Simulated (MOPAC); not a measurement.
# Si2H3F3 (SMILES F[Si](F)(F)[SiH3]): AM1

Aim: the vertical ionisation energy of Si2H3F3 at AM1, from 2 runs. 

The calculation is run with MOPAC 23.2.5.

6 further runs of the same task are left out: 3 that didn't finish, 3 set aside as unsound or not needed.

## (1) Starting point

Si2H3F3 has 8 atoms, charge 0, and is taken as a singlet. SMILES: `F[Si](F)(F)[SiH3]`. Geometry: optimised at AM1.

Bond lengths: F1–Si2 1.612 Å, Si2–F3 1.612 Å, Si2–F4 1.612 Å, Si2–Si5 2.518 Å, Si5–H6 1.469 Å, Si5–H7 1.469 Å, Si5–H8 1.469 Å. Some angles: F1–Si2–F3 104.5°, F1–Si2–F4 104.5°, F1–Si2–Si5 114.1°, F3–Si2–F4 104.5°, F3–Si2–Si5 114.1°, F4–Si2–Si5 114.1°, Si2–Si5–H6 109.3°, Si2–Si5–H7 109.3°, Si2–Si5–H8 109.3°, H6–Si5–H7 109.7°.

## (2) The harmonic vibrations at AM1

The input, run.mop:

```
FORCE THERMO(298,398,100) AM1 AUX(PRECISION=9) THREADS=1
job F3H3Si2

F      1.357837 +1    -1.140805 +1     1.515337 +1
Si     0.545090 +1    -1.011136 +1     0.128984 +1
F     -0.443486 +1    -2.284703 +1     0.119717 +1
F      1.636841 +1    -1.339152 +1    -1.011111 +1
Si    -0.623333 +1     1.198210 +1    -0.173457 +1
H     -1.589735 +1     1.388205 +1     0.915845 +1
H      0.370189 +1     2.279352 +1    -0.147292 +1
H     -1.325293 +1     1.202878 +1    -1.463361 +1
```

On the command line:

```
$ mopac run.mop
```

run.out:

```text
MOPAC v23.2.5
AM1 CALCULATION RESULTS
[...]
           Empirical Formula: H3 F3 Si2  =     8 atoms
      MOLECULAR POINT GROUP   :   C3v
[...]
 DIPOLE           X         Y         Z       TOTAL
 POINT-CHG.     0.152    -0.196     0.278     0.372
 HYBRID         0.212    -0.274     0.389     0.521
 SUM            0.364    -0.470     0.666     0.893
          GRADIENT NORM =   0.02039
[...]
          ZERO POINT ENERGY      21.166 KCAL/MOL
[...]
 FREQUENCY            37.59         Si5 -- H 6         +33.2% (900.5%)      0.0%
[...]
 FREQUENCY           169.77         Si2 -- Si5         +28.2% (156.8%)      0.0%
[...]
 FREQUENCY          1043.86         F 1 -- Si2         +30.7% ( 62.8%)     67.5%
[...]
 FREQUENCY          1201.94         Si2 -- F 3         +43.8% ( 85.5%)     94.4%
[...]
 FREQUENCY          2232.34         Si5 -- H 7         +65.9% ( 81.9%)     99.5%
[...]
 FREQUENCY          2242.15         Si5 -- H 6         +33.3% ( 56.9%)     98.5%
[...]
   TEMP. (K)   PARTITION FUNCTION   H.O.F.    ENTHALPY  HEAT CAPACITY ENTROPY
                                   KCAL/MOL   CAL/MOLE    CAL/K/MOL  CAL/K/MOL
 298.00  VIB.     0.9296D+02                  2980.9068    18.2566    19.0094
         ROT.     0.8077D+05                   888.2803     2.9808    25.4350
         INT.     0.7509D+07                  3869.1871    21.2374    44.4444
         TRA.     0.1211D+28                  1480.4672     4.9680    40.1631
         TOT.                     -259.046    5349.6543    26.2054    84.6074
 298.00  VIB.     0.9296D+02                  2980.9068    18.2566    19.0094
         ROT.     0.8077D+05                   888.2803     2.9808    25.4350
[...]
           FORCE CONSTANT IN CARTESIAN COORDINATES (Millidynes/A)
    ATOM   CHEMICAL       X               Y               Z
   NUMBER   SYMBOL  FORCE CONSTANT  FORCE CONSTANT  FORCE CONSTANT
      1       F        8.920802        0.291355        0.310093
      2      Si       10.565674        9.997366        8.576201
      3       F        0.832775        8.379381        0.310095
      4       F        0.832026        1.206075        7.484149
      5      Si        3.960117        3.823575        3.482124
      6       H        0.444734        0.599254        2.215880
      7       H        0.445018        2.612216        0.202634
      8       H        2.849130        0.208118        0.202620
[...]
 * JOB ENDED NORMALLY *
[...]
```

Run time: 0.08 s. Hardware: 1 thread of Intel Xeon Platinum 8375C at 2.90GHz (Ice Lake), shared host.

## (3) The doublet cation: the energy at AM1

The input, job.mop:

```
AM1 DISP UHF CHARGE=1 1SCF THREADS=1 AUX(PRECISION=6)
F3H3Si2, AM1

F      1.357837 1    -1.140805 1     1.515337 1
Si     0.545090 1    -1.011136 1     0.128984 1
F     -0.443486 1    -2.284703 1     0.119717 1
F      1.636841 1    -1.339152 1    -1.011111 1
Si    -0.623333 1     1.198210 1    -0.173457 1
H     -1.589735 1     1.388205 1     0.915845 1
H      0.370189 1     2.279352 1    -0.147292 1
H     -1.325293 1     1.202878 1    -1.463361 1
```

On the command line:

```
$ mopac job.mop
```

job.out:

```text
MOPAC v23.2.5
AM1 CALCULATION RESULTS
[...]
           Empirical Formula: H3 F3 Si2  =     8 atoms
      MOLECULAR POINT GROUP   :   C3v
[...]
     SCF FIELD WAS ACHIEVED
[...]
                              SUM =        -23.34665 KCAL/MOL = FINAL HEAT OF FORMATION
          TOTAL ENERGY            =      -1658.71290 EV
          ELECTRONIC ENERGY       =      -3854.72808 EV
          CORE-CORE REPULSION     =       2196.01517 EV
          COSMO AREA              =        133.55 SQUARE ANGSTROMS
          COSMO VOLUME            =        126.24 CUBIC ANGSTROMS
          IONIZATION POTENTIAL    =         16.837482 EV
          ALPHA SOMO LUMO (EV)    =        -16.837 -8.607
          BETA  SOMO LUMO (EV)    =        -17.967-10.027
          NO. OF ALPHA ELECTRONS  =         16
          NO. OF BETA  ELECTRONS  =         15
          MOLECULAR WEIGHT        =        116.1899         POINT GROUP:  C3v
[...]
                             CARTESIAN COORDINATES
   1    F        1.357837000    -1.140805000     1.515337000
   2   Si        0.545090000    -1.011136000     0.128984000
   3    F       -0.443486000    -2.284703000     0.119717000
   4    F        1.636841000    -1.339152000    -1.011111000
   5   Si       -0.623333000     1.198210000    -0.173457000
   6    H       -1.589735000     1.388205000     0.915845000
   7    H        0.370189000     2.279352000    -0.147292000
   8    H       -1.325293000     1.202878000    -1.463361000
           Empirical Formula: H3 F3 Si2  =     8 atoms
      MOLECULAR POINT GROUP   :   C3v
[...]
              NET ATOMIC CHARGES AND DIPOLE CONTRIBUTIONS
  ATOM NO.   TYPE          CHARGE      No. of ELECS.   s-Pop       p-Pop
    1          F          -0.362441        7.3624     1.88466     5.47778
    2         Si           1.828473        2.1715     0.72389     1.44763
    3          F          -0.362438        7.3624     1.88466     5.47778
    4          F          -0.362442        7.3624     1.88466     5.47778
    5         Si           0.365063        3.6349     1.00122     2.63372
    6          H          -0.035412        1.0354     1.03541
    7          H          -0.035399        1.0354     1.03540
    8          H          -0.035404        1.0354     1.03540
 DIPOLE           X         Y         Z       TOTAL
 POINT-CHG.    -2.121     4.009    -0.549     4.569
 HYBRID        -0.086     0.162    -0.022     0.185
 SUM           -2.207     4.171    -0.571     4.753
[...]
                    (S**2)  =    0.761244
[...]
 * JOB ENDED NORMALLY *
[...]
```

Run time: 0.04 s. Hardware: 1 thread of Intel Xeon Platinum 8375C at 2.90GHz (Ice Lake), shared host.

## (4) Results

Level: AM1.

```
                                          quantity            value
                     run 2, AM1: heat of formation  -259.0 kcal/mol
                      doublet cation: total energy     -60.95657 Eh
        doublet cation: HOMO energy (over α and β)        -16.84 eV
                 doublet cation: heat of formation   -23.3 kcal/mol
                              doublet cation: ⟨S²⟩            0.761
vertical ionisation energy (to the doublet cation)        10.221 eV
```

In words: Removing an electron at fixed nuclei costs 10.22 eV (986 kJ/mol).
